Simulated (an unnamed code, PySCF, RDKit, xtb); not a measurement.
# GeOF: from the formula to a structure, part 2 of 2

Task: start from the formula GeOF (odd number of electrons), draw up candidate structures, narrow them down in stages, and characterise the one that lies lowest at 298.15 K.

xtb, the unnamed code and PySCF; isolated molecules.

### Step 14. The cation at the same geometry (PBE0/def2-TZVPD)

input.yaml

```yaml
crystal:
  periodic: [false, false, false]
  atoms:
    - {symbol: F, position_ang: [0.288345, 0.534011, 1.280012]}
    - {symbol: Ge, position_ang: [0.221552, 0.297636, -0.458048]}
    - {symbol: O, position_ang: [-0.422807, -1.217648, -0.895264]}
basis:
  gaussian: {orbitals: def2-TZVPD}
total_charge: 1
hamiltonian: {xc: {name: PBE0}}
```

Started as:

```sh
$ dft run input.yaml --threads 1 --pin off --max-ram 2610MiB --events-out events.jsonl --progress --plain --runs-dir runs
```

Log:

```text
Warning: RAYON_NUM_THREADS=1 ignored (pool sized by the plan → 1); use --threads N
Functional definition: PBE0
  name "PBE0"
  parameter a = 0.25
  parameter kappa = 0.804
  parameter beta = 0.06672455060314922
  exchange = (1 - a)*pbe_x(kappa = kappa, mu = beta*pi^2/3) + a*exact_x
  correlation = pbe_c(beta = beta)
807 factors; their error is unknown
mean field evaluation 1: about -61230.8418 eV, gradient 1.2e2 eV
mean field evaluation 2: about -61032.8506 eV, gradient 2.6e2 eV
mean field evaluation 4: about -61223.2108 eV, gradient 1.3e2 eV
mean field evaluation 8: about -61259.9515 eV, gradient 8.2e-1 eV
mean field evaluation 16: about -61260.1987 eV, gradient 9.2e-4 eV
mean field -61260.19871500 eV, -2251.2707791222 hartree, gradient 3.4e-5 eV, S^2 0.000000; 0 other end points of the search recorded, 0 dependent functions left out
reference -61260.19874290 eV, -2251.2707801474 hartree; 24, 24 occupied and 110, 110 virtual orbitals, 807 factors
Total energy: -61260.19874290 eV, -2251.2707801474 hartree
```

Wall time 5.1 s (1 thread of Intel Xeon at 2.50GHz (Skylake/Cascade Lake), shared host).

Difference from the parent: 11.61 eV. Only this spin of the product was run; a higher spin can lie lower.

### Step 15. The anion at the same geometry (PBE0/def2-TZVPD)

Changes to input.yaml since step 14:

```diff
@@ -7,4 +7,8 @@
 basis:
-  gaussian: {orbitals: def2-TZVPD}
-total_charge: 1
-hamiltonian: {xc: {name: PBE0}}
+  gaussian:
+    orbitals: def2-TZVPD
+total_charge: -1
+hamiltonian:
+  xc: {name: PBE0}
+scf:
+  lower_state_search: "off"
```

Started as:

```sh
$ dft run input.yaml --threads 1 --pin off --max-ram 2610MiB --events-out events.jsonl --progress --plain --runs-dir runs
```

Log, cut to the lines that bear on the results:

```text
Warning: RAYON_NUM_THREADS=1 ignored (pool sized by the plan → 1); use --threads N
[... 2 set-up lines as earlier in the session ...]
[...]
807 factors; their error is unknown
[...]
mean field -61274.85351988 eV, -2251.8093332680 hartree, gradient 4.2e-6 eV, S^2 0.000000; 0 other end points of the search recorded, 0 dependent functions left out
reference -61274.85354720 eV, -2251.8093342720 hartree; 25, 25 occupied and 109, 109 virtual orbitals, 807 factors
Total energy: -61274.85354720 eV, -2251.8093342720 hartree
Checks for a lower state left out: stability, starts, cluster_reference, orbital_swaps, neighbouring_geometries, increment
```

It took 3.3 s on 1 thread of Intel Xeon at 2.50GHz (Skylake/Cascade Lake), shared host.

Parent less the species with the added electron: 3.04 eV.

### Step 16. The quartet at the same geometry (PBE0/def2-TZVPD)

Changes to input.yaml since step 15:

```diff
@@ -9,6 +9,6 @@
     orbitals: def2-TZVPD
-total_charge: -1
+magnetization:
+  spin_polarized: true
+  initial_magnetization: 3
 hamiltonian:
   xc: {name: PBE0}
-scf:
-  lower_state_search: "off"
```

Started as:

```sh
$ dft run input.yaml --threads 1 --pin off --max-ram 2610MiB --events-out events.jsonl --progress --plain --runs-dir runs
```

Log, cut to the lines that bear on the results:

```text
Warning: RAYON_NUM_THREADS=1 ignored (pool sized by the plan → 1); use --threads N
[... 7 set-up lines as earlier in the session ...]
807 factors; their error is unknown
mean field evaluation 1: about -61265.0941 eV, gradient 2.9e1 eV
mean field evaluation 2: about -61259.2422 eV, gradient 5.2e1 eV
mean field evaluation 4: about -61267.7622 eV, gradient 4.0e0 eV
mean field evaluation 8: about -61268.0714 eV, gradient 1.5e-1 eV
mean field evaluation 16: about -61268.0715 eV, gradient 1.2e-4 eV
mean field evaluation 32: about -61268.1455 eV, gradient 1.3e-3 eV
mean field -61268.14553163 eV, -2251.5628192467 hartree, gradient 1.2e-6 eV, S^2 3.756643; 2 other end points of the search recorded, 0 dependent functions left out
reference -61268.14556731 eV, -2251.5628205578 hartree; 26, 23 occupied and 108, 111 virtual orbitals, 807 factors
Total energy: -61268.14556731 eV, -2251.5628205578 hartree
```

Run time: 42 s. Hardware: 1 thread of Intel Xeon at 2.50GHz (Skylake/Cascade Lake), shared host.

It lies 3.67 eV above the doublet.

### Step 17. Stability of the SCF solution (PBE0/def2-SVP)

calc.py

```python
from pyscf import gto, dft

system = gto.M(
    atom='F 0.288345 0.534011 1.280012; Ge 0.221552 0.297636 -0.458048; O -0.422807 -1.217648 -0.895264',
    max_memory=1860,
    verbose=3,
    spin=1,
    basis='def2-svp',
)

mf = dft.UKS(system)
mf.xc = 'pbe0'
mf = mf.density_fit(auxbasis='def2-universal-jkfit')
mf.grids.level = 3
mf.max_cycle = 100
mf.kernel()
if not mf.converged:
    mf = mf.newton().run(mf.mo_coeff, mf.mo_occ)

e_final = mf.e_tot
print('E = %.10f Eh' % e_final)
mo_i, mo_e, stable_i, stable_e = mf.stability(internal=True, external=True, return_status=True)
print('stable: internal', stable_i, 'external', stable_e)
```

Started as:

```sh
$ OMP_NUM_THREADS=1 python calc.py
```

Log:

```text
WARN: HOMO -0.273401108371177 >= LUMO -0.273401108371177

converged SCF energy = -2251.20841189266  <S^2> = 0.76284111  2S+1 = 2.0128001
E = -2251.2084118927 Eh
<class 'pyscf.df.df_jk.DFUKS'> wavefunction is stable in the internal stability analysis
<class 'pyscf.df.df_jk.DFUKS'> wavefunction is stable in the real -> complex stability analysis
<class 'pyscf.df.df_jk.DFUKS'> wavefunction has an UHF/UKS -> GHF/GKS instability
stable: internal True external False
```

The stability test raises a flag; for an open shell a flag towards a general spinor solution can be the free rotation of the spin.

### Step 18. What came out

This closing draws on all 2 parts.

```
                                                        quantity                                                                  value
                                          lowest structure found                                               [O]=[Ge][F], doublet, Cs
                                                          funnel  3 starts, 1 minima at GFN2-xTB, 1 screening runs, 1 relaxed, 1 ranked
harmonic wavenumbers, lowest and highest (B3LYP-D3(BJ)/def2-SVP)                                                       165 and 708 cm⁻¹
                             rotational constants, same geometry                                            0.7893, 0.2311, 0.1788 cm⁻¹
                                 dipole moment (PBE0/def2-TZVPD)                                                                 2.44 D
            HOMO energy (highest over α and β) (PBE0/def2-TZVPD)                                                               -8.86 eV
             LUMO energy (lowest over α and β) (PBE0/def2-TZVPD)                                                               -5.12 eV
                          lowest excitation (TD-B3LYP/def2-SVPD)                                                    1.22 eV (f = 0.001)
                    strongest of the states computed, same level                                                    4.02 eV (f = 0.041)
              vertical ionisation energy (to the singlet cation)                                                               11.61 eV
                                      vertical electron affinity                                                                3.04 eV
                                   vertical quartet less doublet                                                               +3.67 eV
```

**Reading.** The search ends on `[O]=[Ge][F]`. A large T1 diagnostic among the finalists warns that one reference determinant may not suffice. It concerns: the winner. The stability test raises a flag; for an open shell a flag towards a general spinor solution can be the free rotation of the spin. The search is not exhaustive (a finite list of starts, one conformer a finalist), so a lower isomer can't be ruled out.
